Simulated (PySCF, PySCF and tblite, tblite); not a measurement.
# C6H12FN: a path driven as rotation about a bond, and NMR exchange

How fast is rotation about a bond in C6H12FN (`CC/C=C(\F)N(C)C`), and when do the exchanging lines merge?

Programs: PySCF 2.14.0 with density-fitted response routines of our own, and tblite 0.8.0. All values are computed, except where a source is named. Atoms count from 0 throughout.

### Step 1. The starting structure

20 atoms, charge 0, multiplicity 1; geometry from: force field or distance geometry start.

Bonds of the start (Å): C0–C1 1.53, C0–H10 1.08, C0–H8 1.10, C0–H9 1.10, C1–C2 1.49, C1–H11 1.11, C1–H12 1.08, C2–C3 1.36, C2–H13 1.08, C3–F4 1.34, C3–N5 1.39, C6–H14 1.09, C6–H15 1.10, C6–H16 1.09, C7–H17 1.10, C7–H18 1.09, C7–H19 1.10, N5–C6 1.46, N5–C7 1.46.

### Step 2. GFN2-xTB relaxation, start minimum

What the job is given:

```
{"job": {"xc": "GFN2-xTB", "basis": "xTB", "kind": "relax"}, "charge": 0, "multiplicity": 1}
C      3.128400     0.667200     0.364900
C      2.202800    -0.479300    -0.031200
C      0.811700    -0.255000     0.454800
C     -0.256200    -0.117200    -0.371300
F     -0.006700    -0.207900    -1.685000
N     -1.580900     0.087400     0.003400
C     -2.618100     0.019400    -1.019300
C     -2.037600    -0.061400     1.384000
H      3.149700     0.806500     1.453000
H      2.782300     1.606700    -0.087000
H      4.139300     0.471500     0.025900
H      2.576900    -1.412700     0.433500
H      2.243400    -0.623600    -1.097200
H      0.672800    -0.192900     1.522900
H     -2.298700     0.500100    -1.946300
H     -3.529000     0.538800    -0.680100
H     -2.872900    -1.024700    -1.221200
H     -1.971800    -1.118200     1.694100
H     -1.457800     0.557300     2.071700
H     -3.082900     0.248500     1.494200
```

Started as:

```bash
$ OMP_NUM_THREADS=1 python ens_run.py task.json out
```

One launch serves the whole session.

Standard output:

```text
step      E/eV     max force
  0    -723.79009    2.064
  1    -723.84075    1.386
  2    -723.87058    0.639
  3    -723.89559    0.452
  4    -723.91689    0.407
  5    -723.92180    0.177
  6    -723.92588    0.165
  7    -723.92819    0.208
  8    -723.93006    0.116
  9    -723.93123    0.113
 10    -723.93260    0.120
 11    -723.93427    0.187
 12    -723.93631    0.171
 13    -723.93825    0.136
 14    -723.93967    0.077
 15    -723.94060    0.095
 16    -723.94125    0.083
 17    -723.94177    0.054
 18    -723.94229    0.064
 19    -723.94284    0.077
 20    -723.94333    0.063
 21    -723.94374    0.061
 22    -723.94417    0.073
 23    -723.94472    0.094
 24    -723.94536    0.105
 25    -723.94595    0.069
 26    -723.94643    0.053
 27    -723.94686    0.064
 28    -723.94733    0.086
 29    -723.94787    0.083
 30    -723.94844    0.065
 31    -723.94904    0.067
 32    -723.94968    0.070
 33    -723.95035    0.090
 34    -723.95094    0.069
 35    -723.95146    0.059
 36    -723.95196    0.063
 37    -723.95247    0.070
 38    -723.95302    0.070
 39    -723.95366    0.065
 40    -723.95449    0.102
 41    -723.95560    0.116
 42    -723.95676    0.091
 43    -723.95764    0.070
 44    -723.95823    0.052
 45    -723.95862    0.049
 46    -723.95893    0.047
 47    -723.95927    0.051
 48    -723.95960    0.041
 49    -723.95991    0.048
 50    -723.96025    0.048
 51    -723.96082    0.055
 52    -723.96130    0.054
 53    -723.96200    0.052
 54    -723.96248    0.047
 55    -723.96282    0.039
 56    -723.96309    0.036
 57    -723.96336    0.036
 58    -723.96359    0.032
 59    -723.96376    0.032
 60    -723.96391    0.036
 61    -723.96412    0.041
 62    -723.96442    0.038
 63    -723.96476    0.040
 64    -723.96506    0.034
 65    -723.96531    0.035
 66    -723.96554    0.040
 67    -723.96572    0.031
 68    -723.96584    0.019
 69    -723.96591    0.018
 70    -723.96598    0.025
 71    -723.96609    0.032
 72    -723.96624    0.036
 73    -723.96640    0.032
 74    -723.96658    0.033
 75    -723.96678    0.042
 76    -723.96704    0.040
 77    -723.96731    0.036
 78    -723.96753    0.030
 79    -723.96771    0.031
 80    -723.96788    0.037
 81    -723.96806    0.030
 82    -723.96821    0.029
 83    -723.96833    0.029
 84    -723.96843    0.028
 85    -723.96855    0.028
 86    -723.96870    0.025
 87    -723.96885    0.021
 88    -723.96894    0.018
 89    -723.96900    0.015
 90    -723.96903    0.014
 91    -723.96905    0.010
 92    -723.96907    0.009
 93    -723.96909    0.010
 94    -723.96910    0.010
 95    -723.96912    0.008
 96    -723.96914    0.013
 97    -723.96916    0.013
 98    -723.96920    0.012
 99    -723.96924    0.014
100    -723.96929    0.016
101    -723.96936    0.024
102    -723.96948    0.030
103    -723.96965    0.034
104    -723.96988    0.035
105    -723.97014    0.041
106    -723.97041    0.045
107    -723.97072    0.039
108    -723.97102    0.041
109    -723.97135    0.053
110    -723.97164    0.053
111    -723.97192    0.034
112    -723.97204    0.028
113    -723.97215    0.024
114    -723.97224    0.020
115    -723.97232    0.014
116    -723.97237    0.012
117    -723.97239    0.010
118    -723.97241    0.012
119    -723.97242    0.009
120    -723.97244    0.007
121    -723.97246    0.008
122    -723.97247    0.010
123    -723.97249    0.011
124    -723.97251    0.012
125    -723.97255    0.012
126    -723.97258    0.013
127    -723.97262    0.012
128    -723.97266    0.012
129    -723.97270    0.017
130    -723.97274    0.020
131    -723.97280    0.020
132    -723.97287    0.025
133    -723.97296    0.025
134    -723.97305    0.022
135    -723.97310    0.018
136    -723.97312    0.019
137    -723.97315    0.012
138    -723.97318    0.009
139    -723.97321    0.013
140    -723.97323    0.010
141    -723.97323    0.005
142    -723.97324    0.004
143    -723.97324    0.004
144    -723.97324    0.004
145    -723.97324    0.004
146    -723.97325    0.002
```

Gain 0.183 eV; displacement 0.33 Å root mean square.

### Step 3. Relaxed scan, rotation

What the job is given:

```
{"job": {"xc": "GFN2-xTB", "basis": "xTB", "coordinate": [["t", [2, 3, 5, 6], 0.25], ["t", [2, 3, 5, 7], 0.25], ["t", [4, 3, 5, 6], 0.25], ["t", [4, 3, 5, 7], 0.25]], "kind": "drive"}, "charge": 0, "multiplicity": 1}
C      3.065946     0.595581     0.553999
C      2.175705    -0.432797    -0.144348
C      0.760703    -0.344197     0.340555
C     -0.274480    -0.015383    -0.428059
F     -0.075725     0.181618    -1.759618
N     -1.583151     0.242807    -0.071920
C     -2.631962    -0.210510    -0.962234
C     -1.916589     0.163639     1.328252
H      3.048381     0.446434     1.631762
H      2.717798     1.603579     0.340403
H      4.093455     0.503858     0.209737
H      2.563643    -1.435206     0.061248
H      2.208004    -0.271965    -1.222320
H      0.602493    -0.531372     1.388899
H     -2.314559    -0.094291    -1.995348
H     -3.519729     0.401171    -0.799738
H     -2.891141    -1.262821    -0.786250
H     -1.911766    -0.866516     1.708694
H     -1.208287     0.757394     1.903263
H     -2.913886     0.579655     1.466737
```

Standard output:

```text
point  coordinate     E/eV
  0    -54.700     -723.95008
  1    -40.000     -723.88340
  2    -25.000     -723.79522
  3     -9.600     -723.73697
  4      5.800     -723.72010
  5     21.200     -723.76286
  6     36.300     -723.83041
  7     51.100     -723.91609
  8     65.700     -723.94716
  9     80.500     -723.94175
 10     95.300     -723.90559
 11    110.600     -723.89093
```

The highest point is number 4, 5.3 kcal/mol above the first.

### Step 4. Nudged elastic band, leg 1

Changed since step 3:

```diff
@@ -1,2 +1,2 @@
-{"job": {"xc": "GFN2-xTB", "basis": "xTB", "coordinate": [["t", [2, 3, 5, 6], 0.25], ["t", [2, 3, 5, 7], 0.25], ["t", [4, 3, 5, 6], 0.25], ["t", [4, 3, 5, 7], 0.25]], "kind": "drive"}, "charge": 0, "multiplicity": 1}
+{"job": {"xc": "GFN2-xTB", "basis": "xTB", "kind": "neb"}, "charge": 0, "multiplicity": 1}
 C      3.065946     0.595581     0.553999
```

Standard output:

```text
image   E - E0 / eV
  0       0.0000
  1       0.0995
  2       0.2350
  3       0.2031
  4       0.0695
  5       0.0247
  6       0.0047
```

The highest point is number 2, 5.4 kcal/mol above the first.

### Step 5. Saddle search, leg 1

What the job is given:

```
{"job": {"xc": "GFN2-xTB", "basis": "xTB", "kind": "saddle"}, "charge": 0, "multiplicity": 1}
C      2.881540     0.382706     0.530768
C      2.111061    -0.462098    -0.485766
C      0.656063    -0.501688    -0.135174
C     -0.248470     0.355477    -0.579070
F      0.112868     1.312717    -1.481052
N     -1.616566     0.437951    -0.272570
C     -2.411104    -0.595556    -0.906716
C     -1.911645     0.609534     1.134989
H      2.730933    -0.000152     1.538052
H      2.532017     1.411847     0.497092
H      3.945046     0.369565     0.306542
H      2.509557    -1.478388    -0.493938
H      2.238744    -0.029507    -1.479164
H      0.333117    -1.255266     0.567368
H     -2.168196    -0.630240    -1.967158
H     -3.465359    -0.344511    -0.796665
H     -2.235743    -1.589439    -0.469354
H     -1.702975    -0.286755     1.736907
H     -1.322232     1.438850     1.521159
H     -2.968657     0.854952     1.233748
```

Standard output:

```text
step      E/eV     max force
  0    -723.73829   0.0448
  1    -723.73169   0.0769
  2    -723.72927   0.1452
  3    -723.73120   0.0241
  4    -723.73122   0.0341
  5    -723.73296   0.0333
  6    -723.73605   0.0323
  7    -723.73916   0.0810
  8    -723.73757   0.0119
  9    -723.73946   0.0272
 10    -723.74124   0.0301
 11    -723.74291   0.0177
 12    -723.74470   0.0505
 13    -723.74375   0.0082
 14    -723.74478   0.0177
 15    -723.74570   0.0197
 16    -723.74649   0.0114
 17    -723.74727   0.0324
 18    -723.74687   0.0046
 19    -723.74730   0.0106
 20    -723.74764   0.0118
 21    -723.74789   0.0064
 22    -723.74803   0.0192
 23    -723.74807   0.0020
lowest wavenumbers (cm-1): -83.6 46.9 101.6 146.8 200.0 201.2
```

Point group C1; 1 imaginary mode, 84i cm⁻¹, carried by F4, C6, C7. Steps downhill from it reached both ends.

### Step 6. Saddle search, other pyramid

What the job is given:

```
{"job": {"xc": "GFN2-xTB", "basis": "xTB", "kind": "saddle"}, "charge": 0, "multiplicity": 1}
C      2.966641     0.083815     0.655242
C      2.100453    -0.212637    -0.568275
C      0.657637    -0.316810    -0.191068
C     -0.320901     0.429881    -0.675303
F     -0.048931     1.380630    -1.615798
N     -1.691454     0.400700    -0.364721
C     -2.178409     1.600659     0.285517
C     -2.535113    -0.041335    -1.457077
H      2.853887    -0.698194     1.403423
H      2.678186     1.032524     1.102072
H      4.014314     0.140567     0.370494
H      2.419953    -1.160582    -1.011304
H      2.228718     0.572817    -1.313612
H      0.403876    -1.056831     0.554377
H     -1.514608     1.852741     1.110147
H     -3.172030     1.398399     0.684382
H     -2.241897     2.462089    -0.395657
H     -2.620035     0.703942    -2.261726
H     -2.127494    -0.961304    -1.871493
H     -3.530849    -0.244861    -1.064299
```

Standard output:

```text
step      E/eV     max force
  0    -723.81715   0.8032
  1    -723.85429   0.0371
  2    -723.85398   0.0525
  3    -723.85447   0.0130
  4    -723.85448   0.0033
lowest wavenumbers (cm-1): -28.3 48.0 107.4 151.0 197.6 200.3
```

Point group C1; 1 imaginary mode, 28i cm⁻¹, carried by F4, C7, C6. Steps downhill from it reached both ends.

### Step 7. Shieldings, start: PBE0/pcSseg-1

What the job is given:

```
{"job": {"kind": "nmr", "xc": "PBE0", "basis": "pcSseg-1", "pop": false}, "charge": 0, "multiplicity": 1}
C      3.065946     0.595581     0.553999
C      2.175705    -0.432797    -0.144348
C      0.760703    -0.344197     0.340555
C     -0.274480    -0.015383    -0.428059
F     -0.075725     0.181618    -1.759618
N     -1.583151     0.242807    -0.071920
C     -2.631962    -0.210510    -0.962234
C     -1.916589     0.163639     1.328252
H      3.048381     0.446434     1.631762
H      2.717798     1.603579     0.340403
H      4.093455     0.503858     0.209737
H      2.563643    -1.435206     0.061248
H      2.208004    -0.271965    -1.222320
H      0.602493    -0.531372     1.388899
H     -2.314559    -0.094291    -1.995348
H     -3.519729     0.401171    -0.799738
H     -2.891141    -1.262821    -0.786250
H     -1.911766    -0.866516     1.708694
H     -1.208287     0.757394     1.903263
H     -2.913886     0.579655     1.466737
```

Standard output:

```text
coarse grid: 16104 points
cycle   1  E = -389.8089855301  dE =  9.168e-01  |g| = 5.912e-01  |ddm| = 3.802e+00
cycle   2  E = -389.7472193811  dE =  6.177e-02  |g| = 8.170e-01  |ddm| = 1.012e+00
cycle   3  E = -389.8822027191  dE = -1.350e-01  |g| = 1.172e-01  |ddm| = 6.330e-01
cycle   4  E = -389.8852148474  dE = -3.012e-03  |g| = 4.540e-02  |ddm| = 1.510e-01
cycle   5  E = -389.8856395697  dE = -4.247e-04  |g| = 1.265e-02  |ddm| = 4.160e-02
cycle   6  E = -389.8856700765  dE = -3.051e-05  |g| = 3.469e-03  |ddm| = 1.225e-02
cycle   7  E = -389.8856726022  dE = -2.526e-06  |g| = 6.500e-04  |ddm| = 3.363e-03
final grid: 154312 points
cycle   8  E = -389.9396402910  dE = -5.866e-05  |g| = 9.507e-03  |ddm| = 3.740e-02
cycle   9  E = -389.9396328012  dE =  7.490e-06  |g| = 1.146e-02  |ddm| = 1.808e-02
cycle  10  E = -389.9396627545  dE = -2.995e-05  |g| = 1.527e-03  |ddm| = 9.726e-03
cycle  11  E = -389.9396631304  dE = -3.759e-07  |g| = 2.173e-04  |ddm| = 1.266e-03
cycle  12  E = -389.9396631377  dE = -7.276e-09  |g| = 6.821e-05  |ddm| = 1.922e-04
cycle  13  E = -389.9396631387  dE = -9.530e-10  |g| = 2.734e-05  |ddm| = 8.170e-05
converged SCF energy = -389.9396631387

GIAO shielding tensors (ppm)
atom      isotropic    diamagn.    paramagn.     s11        s22        s33       span
  0 C      167.767     245.872     -78.105    154.149    162.641    186.510     32.361
  1 C      164.352     245.706     -81.355    149.779    170.005    173.270     23.490
  2 C       99.890     261.407    -161.517     30.914    112.481    156.276    125.362
  3 C       20.015     251.290    -231.275    -67.274     62.093     65.226    132.500
  4 F      288.943     478.206    -189.264    206.967    303.964    355.897    148.929
  5 N      197.884     330.871    -132.987    154.417    183.742    255.493    101.076
  6 C      148.239     244.736     -96.497    124.515    133.720    186.482     61.967
  7 C      147.624     247.628    -100.003    128.172    130.644    184.057     55.884
  8 H       30.770      29.282       1.489     26.834     29.231     36.246      9.412
  9 H       30.796      29.861       0.935     26.833     29.618     35.937      9.104
 10 H       30.535      27.060       3.476     25.981     27.542     38.084     12.103
 11 H       29.756      30.170      -0.413     24.285     28.577     36.406     12.121
 12 H       29.180      31.536      -2.355     24.051     30.109     33.381      9.330
 13 H       28.264      36.806      -8.543     24.043     27.539     33.209      9.167
 14 H       28.083      30.092      -2.009     22.538     28.331     33.380     10.842
 15 H       29.301      28.839       0.462     24.987     26.872     36.044     11.057
 16 H       29.513      29.125       0.388     25.565     26.663     36.312     10.747
 17 H       29.358      30.987      -1.629     25.856     26.996     35.222      9.366
 18 H       28.972      31.786      -2.814     24.744     27.507     34.666      9.922
 19 H       29.200      29.932      -0.732     24.621     27.320     35.660     11.039
```

It took 77 s on 1 thread of Intel Xeon at 2.50GHz, shared host; peak memory 0.87 GiB.

Key values: HOMO -5.74 eV, LUMO 1.12 eV; dipole 2.07 D.

### Step 8. Shieldings: PBE0/pcSseg-1

What the job is given:

```
{"job": {"kind": "nmr", "xc": "PBE0", "basis": "pcSseg-1", "pop": false}, "charge": 0, "multiplicity": 1}
C      2.953358     0.071878     0.656136
C      2.086743    -0.195106    -0.573545
C      0.641959    -0.290221    -0.201614
C     -0.327622     0.460022    -0.693031
F     -0.037985     1.418010    -1.645868
N     -1.673850     0.375161    -0.337688
C     -2.167285     1.593919     0.285276
C     -2.519629    -0.061667    -1.438016
H      2.828082    -0.720449     1.390797
H      2.675037     1.016376     1.117724
H      4.002468     0.120672     0.374919
H      2.396995    -1.139506    -1.030232
H      2.227647     0.599683    -1.306803
H      0.367705    -1.022129     0.541703
H     -1.511938     1.852141     1.115529
H     -3.168202     1.403788     0.670168
H     -2.210196     2.440913    -0.412631
H     -2.585164     0.681062    -2.244468
H     -2.116232    -0.988539    -1.842482
H     -3.519946    -0.249797    -1.050555
```

Standard output:

```text
coarse grid: 16104 points
cycle   1  E = -389.8104690666  dE =  8.576e-01  |g| = 5.828e-01  |ddm| = 3.790e+00
cycle   2  E = -389.7627964118  dE =  4.767e-02  |g| = 7.872e-01  |ddm| = 9.689e-01
cycle   3  E = -389.8796526405  dE = -1.169e-01  |g| = 1.026e-01  |ddm| = 5.805e-01
cycle   4  E = -389.8818959759  dE = -2.243e-03  |g| = 4.113e-02  |ddm| = 1.303e-01
cycle   5  E = -389.8822679585  dE = -3.720e-04  |g| = 1.145e-02  |ddm| = 4.009e-02
cycle   6  E = -389.8822908512  dE = -2.289e-05  |g| = 4.075e-03  |ddm| = 1.202e-02
cycle   7  E = -389.8822943175  dE = -3.466e-06  |g| = 8.696e-04  |ddm| = 3.837e-03
final grid: 154312 points
cycle   8  E = -389.9354956956  dE = -4.417e-05  |g| = 1.023e-02  |ddm| = 3.265e-02
cycle   9  E = -389.9354840229  dE =  1.167e-05  |g| = 1.306e-02  |ddm| = 1.941e-02
cycle  10  E = -389.9355206865  dE = -3.666e-05  |g| = 1.777e-03  |ddm| = 1.099e-02
cycle  11  E = -389.9355212121  dE = -5.256e-07  |g| = 2.037e-04  |ddm| = 1.443e-03
cycle  12  E = -389.9355212182  dE = -6.088e-09  |g| = 9.266e-05  |ddm| = 2.146e-04
cycle  13  E = -389.9355212201  dE = -1.890e-09  |g| = 3.027e-05  |ddm| = 9.772e-05
cycle  14  E = -389.9355212203  dE = -1.953e-10  |g| = 1.015e-05  |ddm| = 3.217e-05
converged SCF energy = -389.9355212203

GIAO shielding tensors (ppm)
atom      isotropic    diamagn.    paramagn.     s11        s22        s33       span
  0 C      170.003     246.211     -76.207    159.196    164.347    186.467     27.271
  1 C      164.436     247.592     -83.155    151.834    169.479    171.996     20.162
  2 C       74.474     257.992    -183.517    -10.988     95.209    139.202    150.190
  3 C       15.259     255.977    -240.718    -79.774     51.893     73.658    153.433
  4 F      294.224     479.428    -185.205    196.617    313.671    372.383    175.766
  5 N      205.118     323.496    -118.378    174.249    187.727    253.377     79.129
  6 C      142.449     246.809    -104.360    116.639    125.607    185.101     68.462
  7 C      142.089     246.012    -103.923    115.933    125.085    185.250     69.317
  8 H       30.752      29.706       1.046     26.755     28.904     36.596      9.841
  9 H       30.814      30.030       0.784     26.677     29.663     36.103      9.426
 10 H       30.497      27.106       3.390     25.983     27.642     37.865     11.882
 11 H       29.861      30.202      -0.341     24.701     28.610     36.272     11.571
 12 H       29.221      31.619      -2.398     24.286     29.854     33.522      9.235
 13 H       26.802      35.826      -9.024     23.871     25.532     31.002      7.131
 14 H       29.088      31.064      -1.977     24.991     27.369     34.903      9.912
 15 H       29.303      29.993      -0.690     25.391     26.822     35.696     10.306
 16 H       28.966      29.750      -0.785     24.949     27.611     34.337      9.388
 17 H       28.961      29.162      -0.201     24.870     27.602     34.411      9.542
 18 H       29.069      30.243      -1.173     25.014     27.159     35.035     10.020
 19 H       29.288      29.481      -0.193     25.342     26.800     35.722     10.381
```

Run time: 78 s. Hardware: 1 thread of Intel Xeon at 2.50GHz, shared host; peak memory 0.89 GiB.

This run: HOMO -6.86 eV, LUMO 0.73 eV; dipole 0.93 D.

(Part 1 of 3 ends here.)
